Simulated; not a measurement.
# AlAg3: the cost of one run

Computed with an electronic-structure code (DFT PBE, scalar-relativistic, plane waves, PAW, unless a step's input says otherwise).

## 1. Starting point

It takes space group Cmmm (No. 65, orthorhombic). The conventional cell has a = 3.354 Å, b = 4.645 Å, c = 8.982 Å, α = 90.00°, β = 90.00°, γ = 90.00°. Al (site symmetry mmm) has 4 Ag at 2.70 Å and 4 Al at 2.86 Å as nearest neighbours. Ag (site symmetry mm2) is surrounded by 2 Al at 2.70 Å and 6 Ag at 2.86 to 2.90 Å. Ag (site symmetry mmm) has 8 Ag at 2.86 to 2.90 Å as nearest neighbours.

Coordinates:

```
CELL_PARAMETERS angstrom
1.67678 -2.32271 0.00000
1.67678 2.32271 0.00000
0.00000 0.00000 8.98233
ATOMIC_POSITIONS crystal
Al 0.00000 0.00000 0.00000
Ag 0.50000 0.50000 0.76374
Ag 0.00000 0.00000 0.50000
Ag 0.50000 0.50000 0.23626
```

The structure comes from the Materials Project (structure only).

## 2. A change within a subgroup

The change: strain xx, yy, zz, yz, xz, xy = -2.0, -2.9, -1.0, +0.8, +0.0, +0.0 %; atoms moved by 0.10 Å root mean square, at most 0.15 Å.

File input.yaml:

```yaml
crystal:
  lattice:
    - [1.6426387999, -2.2553020429, -0.0191158786]
    - [1.6426387999, 2.2553020429, 0.0191158786]
    - [0.0, 0.073924543, 8.8952872611]
  atoms:
    - { symbol: Al, position: [0.0448008209, 0.0448008209, 0.0] }
    - { symbol: Ag, position: [0.4995892968, 0.4928637746, 0.7662417331] }
    - { symbol: Ag, position: [-0.0372538923, -0.0372538923, 0.5] }
    - { symbol: Ag, position: [0.4928637746, 0.4995892968, 0.2337582669] }
basis:
  ecutwfc: 420
kpoints:
  mp_grid: { grid: [14, 14, 4] }
hamiltonian:
  xc: pbe
scf:
  occupations: { method: gaussian, width: 0.1 }
output:
  forces: true
  stress: true
  eigenvalues: true
```

**Question.** How long does this run take on 1 thread of an x86-64 CPU, shared host, and how much memory does it need?

About 22 s, with a peak of 0.64 GiB.
